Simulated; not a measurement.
# HfZr3Se8: properties of a relaxed candidate, part 3 of 3

The task, for HfZr3Se8: see whether it has a gap, which orbitals make up the states near it and how charge is shared, tighten the relaxation and compute its phonons.

DFT PBE, scalar-relativistic, plane waves, PAW. The steps go on from the part before.

### Step 6. Linear response at Γ

input.yaml reads:

```yaml
crystal:
  lattice:
    - [3.7918824889, 0.0, 0.0]
    - [-1.8959412445, 3.2838665635, 0.0]
    - [0.0, 0.0, 27.725196197]
  atoms:
    - { symbol: Zr, position: [0.0, 0.0, 0.0] }
    - { symbol: Zr, position: [0.0, 0.0, 0.2486303465] }
    - { symbol: Zr, position: [0.0, 0.0, 0.7513696535] }
    - { symbol: Hf, position: [0.0, 0.0, 0.5] }
    - { symbol: Se, position: [0.6666666667, 0.3333333333, 0.1914197275] }
    - { symbol: Se, position: [0.6666666667, 0.3333333333, 0.4434551009] }
    - { symbol: Se, position: [0.6666666667, 0.3333333333, 0.6941595729] }
    - { symbol: Se, position: [0.6666666667, 0.3333333333, 0.9427881191] }
    - { symbol: Se, position: [0.3333333333, 0.6666666667, 0.0572118809] }
    - { symbol: Se, position: [0.3333333333, 0.6666666667, 0.3058404271] }
    - { symbol: Se, position: [0.3333333333, 0.6666666667, 0.5565448991] }
    - { symbol: Se, position: [0.3333333333, 0.6666666667, 0.8085802725] }
basis:
  ecutwfc: 420
kpoints:
  mp_grid: { grid: [12, 12, 2] }
hamiltonian:
  xc: pbe
scf:
  occupations: { method: fixed }
output:
  eigenvalues: true
phonons:
  method: dfpt
  dielectric: true
  rigid_motions: translations
```

Launch:

```bash
> dft run input.yaml --threads 4 --pin off --max-ram 8192MiB --backend cpu --events-out ev --progress --plain --runs-dir out
```

What it wrote:

```text
Warning: RAYON_NUM_THREADS=4 ignored (pool sized by the plan → 4); use --threads N
Engine: dft, aarch64-unknown-linux-gnu
Pseudopotentials: kind: paw
Pseudopotential: Zr, paw, valence charge 12, recommended cutoff 420 eV (normal), Zr.paw
Pseudopotential: Hf, paw, valence charge 26, recommended cutoff 420 eV (normal), Hf.paw
Pseudopotential: Se, paw, valence charge 16, recommended cutoff 420 eV (normal), Se.paw
Functional definition: PBE
  parameter kappa = 0.804
  parameter beta = 0.06672455060314922
  exchange = pbe_x(kappa = kappa, mu = beta*pi^2/3)
  correlation = pbe_c(beta = beta)
Crystal: 12 atoms, lattice volume = 345.235 Å³
Basis set: ecut = 420 eV, 6753 PW (Γ), exchange–correlation on 54×54×384 points (8 copies of the dense FFT grid, shifted against one another)
Bands: 114, of which v1, the nominal top of the filled ones, is band 95 counted from 1 (94 counted from 0)
Symmetry: 12 space group operations
k-points: 86 of 288 (irreducible under 2 space group operations, time reversal used)
Non-local potential: Zr, projectors of the file, l = 0: 3, l = 1: 2, l = 2: 2, l = 3: 2
Non-local potential: Hf, projectors of the file, l = 0: 3, l = 1: 2, l = 2: 2, l = 3: 3
Non-local potential: Se, projectors of the file, l = 0: 2, l = 1: 2, l = 2: 3, l = 3: 1
PAW form: soft (Blöchl's): semilocal exchange-correlation on the pseudo side does not see the compensation charge
PAW one-centre angular grid: Zr, 590 points (default); XC on 64 Gauss nodes
PAW one-centre angular grid: Hf, 590 points (default); XC on 64 Gauss nodes
PAW one-centre angular grid: Se, 590 points (default); XC on 64 Gauss nodes
Initial density: superposition of atomic densities (neutral atoms: chi_scale 0, normalization atom), corrected by the library's trained network
Initial wavefunctions: pseudopotential atomic-orbital guess
Functional: x = pbe(κ = 0.804, μ = 0.2195149727645171), c = pbe(β = 0.06672455060314922)
SCF iter   1: F=—  HF=-72041.766357 eV  |F-HF|=—  |Δ(HF+E_count)|=         —  Δρ=1.27e-3  dr2=1.01e-2  ethr=1.77e-3  ⟨swp⟩=4.1  Hψ=27910  notcnv=0  defer=1229
preconditioner: auto → Resta (q_TF=auto, 2.470 Å⁻¹)  ε∞=4.7  [insulator: Δε(μ)=0.417 eV  Ē_g=9.196 eV  n_scr=98 (ndim 8)  ℏωp=17.7 eV  f_vac=0.188  ε∞_Penn≈4.7]
SCF iter   2: F=—  HF=-72041.765502 eV  |F-HF|=—  |Δ(HF+E_count)|=   8.55e-4  Δρ=7.36e-4  dr2=1.47e-3  ethr=5.31e-6  ⟨swp⟩=2.0  Hψ=15713  notcnv=0  defer=1458
SCF iter   3: F=—  HF=-72041.766186 eV  |F-HF|=—  |Δ(HF+E_count)|=   6.84e-4  Δρ=3.38e-4  dr2=5.92e-4  ethr=7.75e-7  ⟨swp⟩=2.0  Hψ=10813  notcnv=0  defer=1438
SCF iter   4: F=—  HF=-72041.766525 eV  |F-HF|=—  |Δ(HF+E_count)|=   3.39e-4  Δρ=8.80e-5  dr2=1.35e-4  ethr=3.11e-7  ⟨swp⟩=2.0  Hψ=10956  notcnv=0  defer=1270
SCF iter   5: F=—  HF=-72041.766528 eV  |F-HF|=—  |Δ(HF+E_count)|=   3.13e-6  Δρ=5.27e-5  dr2=3.24e-5  ethr=7.13e-8  ⟨swp⟩=2.0  Hψ=11923  notcnv=0  defer=1166
SCF iter   6: F=—  HF=-72041.766534 eV  |F-HF|=—  |Δ(HF+E_count)|=   5.85e-6  Δρ=2.19e-5  dr2=5.15e-6  ethr=1.71e-8  ⟨swp⟩=2.0  Hψ=14814  notcnv=0  defer=1166
SCF iter   7: F=—  HF=-72041.766763 eV  |F-HF|=—  |Δ(HF+E_count)|=   2.29e-4  Δρ=9.07e-6  dr2=6.23e-7  ethr=2.71e-9  ⟨swp⟩=2.0  Hψ=16094  notcnv=0  defer=1166
SCF iter   8: F=—  HF=-72041.766764 eV  |F-HF|=—  |Δ(HF+E_count)|=   2.34e-7  Δρ=6.36e-6  dr2=2.74e-7  ethr=3.28e-10  ⟨swp⟩=2.3  Hψ=16834  notcnv=0  defer=1166
SCF iter   9: F=—  HF=-72041.766764 eV  |F-HF|=—  |Δ(HF+E_count)|=   7.65e-8  Δρ=1.88e-6  dr2=2.68e-8  ethr=1.44e-10  ⟨swp⟩=2.7  Hψ=16911  notcnv=0  defer=1166
SCF iter  10: F=—  HF=-72041.766764 eV  |F-HF|=—  |Δ(HF+E_count)|=   7.38e-9  Δρ=8.02e-7  dr2=3.31e-9  ethr=1.41e-11  ⟨swp⟩=2.0  Hψ=15100  notcnv=0  defer=1166
SCF iter  11: F=—  HF=-72041.766764 eV  |F-HF|=—  |Δ(HF+E_count)|=   6.08e-9  Δρ=3.37e-7  dr2=7.32e-10  ethr=1.74e-12  ⟨swp⟩=2.0  Hψ=16808  notcnv=0  defer=1166
SCF iter  12: F=—  HF=-72041.766764 eV  |F-HF|=—  |Δ(HF+E_count)|=  5.68e-10  Δρ=1.23e-7  dr2=1.05e-10  ethr=1.00e-12  ⟨swp⟩=2.0  Hψ=16464  notcnv=0  defer=1166
SCF iter  13: F=-72041.766764 eV  HF=-72041.766764 eV  |F-HF|=0.00e0  |Δ(HF+E_count)|=  1.16e-10  Δρ=5.70e-8  dr2=3.22e-11  ethr=1.00e-12  ⟨swp⟩=12.7  Hψ=57185  notcnv=0
SCF 1 converged in 13 iterations: F = -72041.766764 eV  dr2 = 3.22e-11
DFPT response loops at Γ: preconditioner auto → none (the input reference at scf.mixing.eps_inf says where Resta's filter doesn't serve); β = 0.50; Broyden in place of MSR1
the run's response loops start from zero, take more passes and end by a threshold: the memory limit or budget leaves too little room for the subspace of the ground state's own states beside the solves, or none could be made (phonons.method)
```

It took 17 min on 4 threads of Arm Neoverse V1, shared host.

Time ran out before the run ended; nothing from it is used below.

### Step 7. Results

The summary covers parts 1 to 3.

| quantity | value |
| --- | --- |
| gap | 0.41 eV, indirect on the path |

The gap is 0.41 eV, with the valence top at Γ and the conduction bottom at M on the path. Of the projected weight, the top eV of the valence band is Se 4p (90 %), and the lowest eV of the conduction band Zr 4d (66 %) and Se 4p (18 %). These runs have no spin-orbit coupling; with Hf it would split and shift bands. Layers here are held mostly by dispersion, which this level lacks, so their spacing and the stiffness across them are unreliable there.
